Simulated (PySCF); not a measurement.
**C₆H₉O₃−: a tour of settings**

Which settings matter for C₆H₉O₃− (`CC(=O)/C=C(/[O-])CCO`), and how do bad ones show?

Programs: PySCF 2.14.0, with density-fitted response routines of our own. Each step states its level of theory. These are calculated values for one molecule, in the gas phase or a continuum, unless marked as measured. Atoms count from 0, in the outputs and in this text.

### 1 The starting structure

18 atoms, charge -1, multiplicity 1; geometry from: GFN2-xTB.

Bonds of the start (Å): C0–C1 1.54, C1–O2 1.24, C1–C3 1.40, C3–C4 1.40, C4–O5 1.26, C4–C6 1.53, C6–C7 1.53, C7–O8 1.41, C0–H9 1.09, C0–H10 1.09, C0–H11 1.09, C3–H12 1.09, C6–H13 1.09, C6–H14 1.09, C7–H15 1.10, C7–H16 1.11, O8–H17 1.00.

### 2 Spin-spin couplings: BLYP/6-311G** in chloroform

The job: settings as JSON, then the geometry in Å.

```
{"job": {"kind": "j", "xc": "BLYP", "basis": "6-311G**", "solvent": "chloroform", "scf": {"level_shift": 0.1, "conv": 1e-07}}, "charge": -1, "multiplicity": 1}
C      3.174571    -0.493034    -0.401945
C      1.731992    -0.182743     0.041248
O      1.482261    -0.207106     1.257604
C      0.862269     0.089494    -1.026979
C     -0.499268     0.400625    -0.999048
O     -1.167303     0.607704    -2.047110
C     -1.219322     0.508743     0.343627
C     -2.576883    -0.194378     0.278623
O     -3.401624     0.334111    -0.729106
H      3.564479     0.315970    -1.017422
H      3.809264    -0.616652     0.474078
H      3.192867    -1.411593    -0.987223
H      1.298279     0.046126    -2.019640
H     -0.598653     0.084661     1.129928
H     -1.382974     1.570562     0.554296
H     -3.114145    -0.089822     1.232153
H     -2.413711    -1.273123     0.102294
H     -2.750859     0.516772    -1.461795
```

With the program's defaults for keys left out, this is: BLYP/6-311G** indirect spin-spin coupling, non-relativistic, IEF-PCM chloroform.

Run with:

```
OMP_NUM_THREADS=1 python probes_run.py task.json out
```

This one command runs all jobs of the session in turn.

Output:

```text
final grid: 149224 points
cycle   1  E = -459.4136957458  dE =  1.128e+00  |g| = 1.488e+00  |ddm| = 3.490e+00
cycle   2  E = -458.4454935321  dE =  9.682e-01  |g| = 2.736e+00  |ddm| = 4.783e+00
cycle   3  E = -459.7790626459  dE = -1.334e+00  |g| = 4.068e-01  |ddm| = 3.117e+00
cycle   4  E = -459.8175782114  dE = -3.852e-02  |g| = 8.793e-02  |ddm| = 5.297e-01
cycle   5  E = -459.8185064994  dE = -9.283e-04  |g| = 5.152e-02  |ddm| = 1.257e-01
cycle   6  E = -459.8190007318  dE = -4.942e-04  |g| = 1.076e-02  |ddm| = 3.887e-02
cycle   7  E = -459.8190205817  dE = -1.985e-05  |g| = 4.339e-03  |ddm| = 1.413e-02
cycle   8  E = -459.8190242072  dE = -3.626e-06  |g| = 1.190e-03  |ddm| = 3.903e-03
cycle   9  E = -459.8190244042  dE = -1.969e-07  |g| = 6.656e-04  |ddm| = 1.347e-03
cycle  10  E = -459.8190244793  dE = -7.513e-08  |g| = 1.154e-04  |ddm| = 5.006e-04
level shift removed, Fock matrix diagonalised once more
converged SCF energy = -459.8190244793

Indirect spin-spin couplings (Hz)
  i      j    bonds     total        FC       PSO       DSO        SD
  0 C    9 H    1    119.555   117.508     1.343     0.703         -
  0 C   10 H    1    122.564   120.679     1.180     0.705         -
  0 C   11 H    1    119.145   117.071     1.371     0.703         -
  0 C   12 H    3      2.715     2.714    -0.194     0.195         -
  0 C   13 H    5     -0.206    -0.186     0.147    -0.167         -
  0 C   14 H    5     -0.159    -0.126     0.163    -0.195         -
  1 C    9 H    2     -2.788    -2.715    -0.125     0.051         -
  1 C   10 H    2     -4.216    -4.051    -0.164    -0.000         -
  1 C   11 H    2     -3.161    -3.143    -0.080     0.061         -
  1 C   12 H    2      4.390     5.401    -0.979    -0.033         -
  1 C   14 H    4     -0.216    -0.115    -0.030    -0.072         -
  2 O    9 H    3     -0.944    -1.361     0.173     0.244         -
  2 O   10 H    3     -1.668    -2.002     0.357    -0.024         -
  2 O   11 H    3     -0.504    -0.846     0.122     0.220         -
  2 O   12 H    3     -0.752    -2.081     1.013     0.316         -
  2 O   13 H    5      1.485     1.271     0.617    -0.403         -
  2 O   14 H    5      0.262     0.243     0.021    -0.002         -
  3 C    9 H    3      0.810     0.807    -0.109     0.112         -
  3 C   10 H    3      4.688     4.775     0.317    -0.404         -
  3 C   11 H    3      0.401     0.417    -0.082     0.065         -
  3 C   12 H    1    134.189   131.578     1.429     1.183         -
  3 C   13 H    3      0.436     0.601    -0.409     0.244         -
  3 C   14 H    3      0.231     0.282     0.094    -0.146         -
  3 C   15 H    4      1.446     1.473     0.244    -0.271         -
  4 C    9 H    4     -0.170    -0.200     0.143    -0.112         -
  4 C   10 H    4      1.990     2.003     0.236    -0.250         -
  4 C   11 H    4     -0.380    -0.400     0.137    -0.118         -
  4 C   12 H    2     -0.744     0.371    -1.089    -0.026         -
  4 C   13 H    2     -2.257    -1.966    -0.515     0.224         -
  4 C   14 H    2     -3.629    -3.737    -0.101     0.209         -
  4 C   15 H    3      7.874     7.931     0.262    -0.318         -
  4 C   16 H    3      2.456     2.367    -0.144     0.233         -
  4 C   17 H    4     -0.512    -0.103    -0.905     0.496         -
  5 O   12 H    3     -1.479    -2.294     0.848    -0.033         -
  5 O   13 H    3     -2.002    -2.659     0.386     0.271         -
  5 O   14 H    3     -0.184    -0.219    -0.030     0.066         -
  5 O   15 H    4     -0.234    -0.272    -0.183     0.220         -
  5 O   17 H    5      7.455     7.152     1.022    -0.720         -
  6 C   12 H    3      4.877     4.988     0.276    -0.387         -
  6 C   13 H    1    128.699   127.024     0.539     1.137         -
  6 C   14 H    1    120.575   118.298     1.166     1.111         -
  6 C   15 H    2     -1.719    -1.590    -0.084    -0.045         -
  6 C   16 H    2      1.842     1.887    -0.062     0.016         -
  6 C   17 H    3      5.045     5.100    -0.443     0.388         -
  7 C   12 H    4      0.264     0.308     0.217    -0.260         -
  7 C   13 H    2      1.935     1.899    -0.004     0.040         -
  7 C   14 H    2     -5.385    -5.342    -0.059     0.016         -
  7 C   15 H    1    133.646   132.387     0.228     1.032         -
  7 C   16 H    1    128.749   127.474     0.190     1.085         -
  7 C   17 H    2     -3.558    -3.486     0.053    -0.125         -
  8 O   13 H    3     -2.467    -2.648    -0.067     0.248         -
  8 O   14 H    3     -1.136    -0.972    -0.167     0.003         -
  8 O   15 H    2     -9.692    -9.040    -0.757     0.104         -
  8 O   16 H    2     -4.196    -3.619    -0.709     0.132         -
  8 O   17 H    1    -55.413   -48.129    -6.767    -0.516         -
  9 H   10 H    2     -9.688    -9.565     2.420    -2.544         -
  9 H   11 H    2    -13.384   -13.313     2.404    -2.475         -
  9 H   12 H    4      0.444     0.207    -1.126     1.362         -
  9 H   13 H    6     -0.163    -0.012     0.621    -0.772         -
  9 H   14 H    6      0.231     0.323     0.414    -0.506         -
 10 H   11 H    2    -10.508   -10.396     2.411    -2.523         -
 10 H   12 H    4      1.799     2.042     1.307    -1.549         -
 10 H   13 H    6     -0.166    -0.035     0.470    -0.601         -
 10 H   14 H    6     -0.158    -0.024     0.606    -0.740         -
 11 H   12 H    4      0.187     0.013    -0.842     1.017         -
 11 H   14 H    6      0.169     0.326     0.770    -0.927         -
 12 H   13 H    4      0.533     0.850     1.222    -1.540         -
 12 H   14 H    4     -0.679    -0.437     1.200    -1.442         -
 13 H   14 H    2    -11.981   -12.062     1.593    -1.512         -
 13 H   15 H    3      2.031     1.994     0.053    -0.016         -
 13 H   16 H    3      1.631     1.526    -0.106     0.210         -
 13 H   17 H    4     -0.772    -0.504     1.252    -1.520         -
 14 H   15 H    3      5.110     5.120     0.082    -0.092         -
 14 H   16 H    3     10.816    11.247     2.136    -2.566         -
 14 H   17 H    4     -0.282    -0.274    -0.644     0.636         -
 15 H   16 H    2     -7.818    -7.660     1.639    -1.797         -
 15 H   17 H    3      9.298     9.840     3.214    -3.756         -
 16 H   17 H    3     -0.511    -0.284     0.652    -0.879         -
```

It took 26 s on 1 thread of Intel Xeon Platinum 8488C, shared host; peak memory 0.85 GiB.

The basis is not made for couplings: without tight functions at the nuclei these values are rough.

Beyond four bonds or across contacts, the largest of 1 Hz or more: O5–H17 7.5 Hz, O2–H13 1.5 Hz.

A choice of the couplings up to four bonds, sorted by the number of bonds, with means over like pairs; isotopes 13C, 1H, 17O:

```
   pair  bonds  J (Hz)  Fermi contact (Hz)  dihedral (°)
 C3–H12      1   134.2               131.6             –
 C7–H15      1   131.2               129.9             –
 C6–H13      1   124.6               122.7             –
  C0–H9      1   120.4               118.4             –
 O8–H17      1   -55.4               -48.1             –
H13–H14      2   -12.0               -12.1             –
 H9–H10      2   -11.2               -11.1             –
H15–H16      2    -7.8                -7.7             –
 O8–H15      2    -6.9                -6.3             –
 C1–H12      2     4.4                 5.4             –
 C7–H17      2    -3.6                -3.5             –
  C1–H9      2    -3.4                -3.3             –
 C4–H13      2    -2.9                -2.9             –
 C7–H13      2    -1.7                -1.7             –
H13–H15      3     6.4                 6.6             –
 C4–H15      3     5.2                 5.1             –
 C6–H17      3     5.0                 5.1            38
 C6–H12      3     4.9                 5.0          -179
H15–H17      3     4.4                 4.8             –
H13–H16      3     3.4                 3.3           -58
 C0–H12      3     2.7                 2.7             0
  C3–H9      3     2.0                 2.0             –
 O8–H13      3    -1.8                -1.8             –
```

Where two rows join the same classes of atoms, they are different kinds of pair (such as cis and trans), each a mean over its own pairs alone.

Means hide unlike values in this fixed geometry: O8–H15 from -9.7 to -4.2 Hz; C7–H13 from -5.4 to 1.9 Hz; H13–H15 from 2.0 to 10.8 Hz. They hold only if the pairs exchange fast.

The spin-dipole term was not solved, so all couplings lack that part.

The response was solved for the nuclei of H alone, so couplings that need other nuclei can be missing.

Quadrupole couplings from the field gradients of the same density:

```
atom  isotope  eQq/h (MHz)     η
  O8      17O         10.6  0.96
  O2      17O        9.530  0.18
  O5      17O        8.414  0.43
```

### 3 Indirect couplings: HCTH407/6-31G-J

The job: settings as JSON, then the geometry in Å.

```
{"job": {"kind": "j", "xc": "HCTH407", "basis": "6-31G-J", "scf": {"max_cycle": 68}}, "charge": -1, "multiplicity": 2}
C      2.539657    -0.394427    -0.321556
C      1.385594    -0.146194     0.032998
O      1.185809    -0.165685     1.006083
C      0.689815     0.071595    -0.821583
C     -0.399414     0.320500    -0.799238
O     -0.933842     0.486163    -1.637688
C     -0.975458     0.406994     0.274902
C     -2.061506    -0.155502     0.222898
O     -2.721299     0.267289    -0.583285
H      2.851583     0.252776    -0.813938
H      3.047411    -0.493322     0.379262
H      2.554294    -1.129274    -0.789778
H      1.038623     0.036901    -1.615712
H     -0.478922     0.067729     0.903942
H     -1.106379     1.256450     0.443437
H     -2.491316    -0.071858     0.985722
H     -1.930969    -1.018498     0.081835
H     -2.200687     0.413418    -1.169436
```

With the program's defaults for keys left out, this is: HCTH407/6-31G-J.

Output:

```text
RuntimeError: Electron number 70 and spin 1 are not consistent
Note mol.spin = 2S = Nalpha - Nbeta, not 2S+1
```

Run time: 0.01 s. Hardware: 1 thread of Intel Xeon Platinum 8488C, shared host.

Diagnosis: Charge and multiplicity don't fit the number of electrons: an even count needs an odd multiplicity, and the reverse. Besides, the coordinates were scaled in this input. The remedy is to mend the charge or the multiplicity, and undo the other change.

### 4 Spin-spin couplings: BLYP/pcSseg-1

The job: settings as JSON, then the geometry in Å.

```
{"job": {"kind": "j", "xc": "BLYP", "basis": "pcSseg-1", "grid": 4}, "charge": -1, "multiplicity": 1}
C      3.174571    -0.493034    -0.401945
C      1.731992    -0.182743     0.041248
O      1.482261    -0.207106     1.257604
C      0.862269     0.089494    -1.026979
C     -0.499268     0.400625    -0.999048
O     -1.167303     0.607704    -2.047110
C     -1.219322     0.508743     0.343627
C     -2.576883    -0.194378     0.278623
O     -3.401624     0.334111    -0.729106
H      3.564479     0.315970    -1.017422
H      3.809264    -0.616652     0.474078
H      3.192867    -1.411593    -0.987223
H      1.298279     0.046126    -2.019640
H     -0.598653     0.084661     1.129928
H     -1.382974     1.570562     0.554296
H     -3.114145    -0.089822     1.232153
H     -2.413711    -1.273123     0.102294
H     -2.750859     0.516772    -1.461795
```

Method: BLYP/pcSseg-1 indirect spin-spin coupling, non-relativistic, gas phase.

Output:

```text
coarse grid: 15360 points
cycle   1  E = -459.0528676714  dE =  1.196e+00  |g| = 1.478e+00  |ddm| = 3.916e+00
cycle   2  E = -455.8935740201  dE =  3.159e+00  |g| = 3.787e+00  |ddm| = 1.351e+01
cycle   3  E = -459.2764828652  dE = -3.383e+00  |g| = 9.148e-01  |ddm| = 1.318e+01
cycle   4  E = -459.4556902587  dE = -1.792e-01  |g| = 2.855e-01  |ddm| = 1.211e+00
cycle   5  E = -459.4516814572  dE =  4.009e-03  |g| = 3.038e-01  |ddm| = 5.737e-01
cycle   6  E = -459.4719587032  dE = -2.028e-02  |g| = 7.693e-02  |ddm| = 3.772e-01
cycle   7  E = -459.4730745254  dE = -1.116e-03  |g| = 2.870e-02  |ddm| = 9.267e-02
cycle   8  E = -459.4732387166  dE = -1.642e-04  |g| = 4.515e-03  |ddm| = 2.816e-02
cycle   9  E = -459.4732419586  dE = -3.242e-06  |g| = 1.768e-03  |ddm| = 5.069e-03
final grid: 397800 points
cycle  10  E = -459.5984869910  dE = -5.807e-05  |g| = 1.301e-02  |ddm| = 4.547e-02
cycle  11  E = -459.5983259069  dE =  1.611e-04  |g| = 3.083e-02  |ddm| = 3.647e-02
cycle  12  E = -459.5985156314  dE = -1.897e-04  |g| = 5.909e-03  |ddm| = 3.216e-02
cycle  13  E = -459.5985225741  dE = -6.943e-06  |g| = 1.066e-03  |ddm| = 6.579e-03
cycle  14  E = -459.5985226970  dE = -1.229e-07  |g| = 7.261e-04  |ddm| = 1.613e-03
cycle  15  E = -459.5985227998  dE = -1.028e-07  |g| = 2.393e-04  |ddm| = 8.849e-04
cycle  16  E = -459.5985228127  dE = -1.291e-08  |g| = 3.637e-05  |ddm| = 2.662e-04
cycle  17  E = -459.5985228130  dE = -2.917e-10  |g| = 1.621e-05  |ddm| = 6.151e-05
converged SCF energy = -459.5985228130

Indirect spin-spin couplings (Hz)
  i      j    bonds     total        FC       PSO       DSO        SD
  0 C    9 H    1    136.694   134.432     1.576     0.687         -
  0 C   10 H    1    139.854   137.828     1.341     0.686         -
  0 C   11 H    1    136.716   134.424     1.605     0.687         -
  0 C   12 H    3      1.909     1.906    -0.191     0.194         -
  0 C   13 H    5     -0.186    -0.166     0.145    -0.165         -
  1 C    9 H    2     -2.735    -2.663    -0.122     0.051         -
  1 C   10 H    2     -3.685    -3.541    -0.143    -0.002         -
  1 C   11 H    2     -3.204    -3.182    -0.083     0.061         -
  1 C   12 H    2      2.812     3.827    -0.977    -0.039         -
  2 O    9 H    3     -1.243    -1.682     0.194     0.245         -
  2 O   10 H    3     -1.050    -1.324     0.297    -0.023         -
  2 O   11 H    3     -0.924    -1.298     0.153     0.220         -
  2 O   12 H    3     -0.328    -1.701     1.055     0.318         -
  2 O   13 H    5      1.602     1.413     0.594    -0.405         -
  3 C    9 H    3      0.880     0.876    -0.107     0.111         -
  3 C   10 H    3      3.537     3.628     0.315    -0.406         -
  3 C   11 H    3      0.779     0.797    -0.082     0.064         -
  3 C   12 H    1    147.525   144.680     1.682     1.163         -
  3 C   13 H    3     -0.024     0.138    -0.406     0.243         -
  3 C   14 H    3      0.924     0.972     0.099    -0.147         -
  3 C   15 H    4      1.304     1.326     0.250    -0.272         -
  4 C   10 H    4      1.536     1.554     0.231    -0.250         -
  4 C   11 H    4     -0.281    -0.292     0.128    -0.118         -
  4 C   12 H    2     -1.906    -0.758    -1.119    -0.029         -
  4 C   13 H    2     -1.946    -1.654    -0.512     0.219         -
  4 C   14 H    2     -3.761    -3.866    -0.101     0.206         -
  4 C   15 H    3      7.060     7.118     0.260    -0.319         -
  4 C   16 H    3      2.211     2.124    -0.146     0.233         -
  4 C   17 H    4     -0.537    -0.111    -0.925     0.498         -
  5 O    9 H    5     -0.290    -0.293    -0.064     0.067         -
  5 O   11 H    5     -0.371    -0.382    -0.062     0.072         -
  5 O   12 H    3     -0.534    -1.404     0.902    -0.032         -
  5 O   13 H    3     -1.515    -2.158     0.370     0.272         -
  5 O   14 H    3     -0.759    -0.798    -0.029     0.067         -
  5 O   15 H    4     -0.300    -0.328    -0.193     0.221         -
  5 O   17 H    5      5.295     5.037     0.981    -0.723         -
  6 C   12 H    3      4.324     4.425     0.288    -0.388         -
  6 C   13 H    1    148.442   146.670     0.662     1.109         -
  6 C   14 H    1    146.023   143.518     1.412     1.093         -
  6 C   15 H    2     -0.961    -0.824    -0.088    -0.048         -
  6 C   16 H    2      1.667     1.710    -0.056     0.013         -
  6 C   17 H    3      4.805     4.861    -0.442     0.386         -
  7 C   12 H    4      0.243     0.282     0.221    -0.260         -
  7 C   13 H    2      1.342     1.318    -0.009     0.033         -
  7 C   14 H    2     -4.612    -4.564    -0.060     0.012         -
  7 C   15 H    1    150.429   148.973     0.438     1.019         -
  7 C   16 H    1    147.704   146.283     0.354     1.068         -
  7 C   17 H    2     -2.385    -2.321     0.069    -0.133         -
  8 O   13 H    3     -2.441    -2.611    -0.079     0.250         -
  8 O   14 H    3     -0.973    -0.773    -0.205     0.005         -
  8 O   15 H    2     -9.669    -8.990    -0.787     0.108         -
  8 O   16 H    2     -4.888    -4.294    -0.730     0.135         -
  8 O   17 H    1    -67.762   -60.339    -6.924    -0.499         -
  9 H   10 H    2     -9.572    -9.518     2.532    -2.585         -
  9 H   11 H    2    -12.465   -12.486     2.529    -2.508         -
  9 H   12 H    4      0.214     0.003    -1.146     1.357         -
  9 H   13 H    6     -0.158    -0.013     0.625    -0.770         -
  9 H   14 H    6      0.174     0.267     0.413    -0.506         -
 10 H   11 H    2    -10.191   -10.151     2.523    -2.563         -
 10 H   12 H    4      1.546     1.779     1.326    -1.559         -
 10 H   13 H    6     -0.155    -0.037     0.478    -0.596         -
 12 H   13 H    4      0.406     0.704     1.248    -1.546         -
 12 H   14 H    4     -0.716    -0.490     1.220    -1.446         -
 13 H   14 H    2    -11.741   -11.904     1.728    -1.566         -
 13 H   15 H    3      1.456     1.420     0.071    -0.035         -
 13 H   16 H    3      0.648     0.551    -0.094     0.191         -
 13 H   17 H    4     -0.720    -0.474     1.287    -1.533         -
 14 H   15 H    3      3.574     3.581     0.098    -0.105         -
 14 H   16 H    3      9.585     9.960     2.205    -2.580         -
 14 H   17 H    4     -0.368    -0.340    -0.656     0.628         -
 15 H   16 H    2     -6.588    -6.512     1.758    -1.835         -
 15 H   17 H    3      7.416     7.916     3.275    -3.775         -
 16 H   17 H    3     -0.816    -0.597     0.680    -0.899         -
```

Run time: 54 s. Hardware: 1 thread of Intel Xeon Platinum 8488C, shared host; peak memory 0.75 GiB.

The basis is not made for couplings: without tight functions at the nuclei these values are rough.

In short: J(C7,H15) 149.1 Hz, J(C3,H12) 147.5 Hz, J(C6,H13) 147.2 Hz (means over like pairs).

(Part 1 of 2 ends here.)
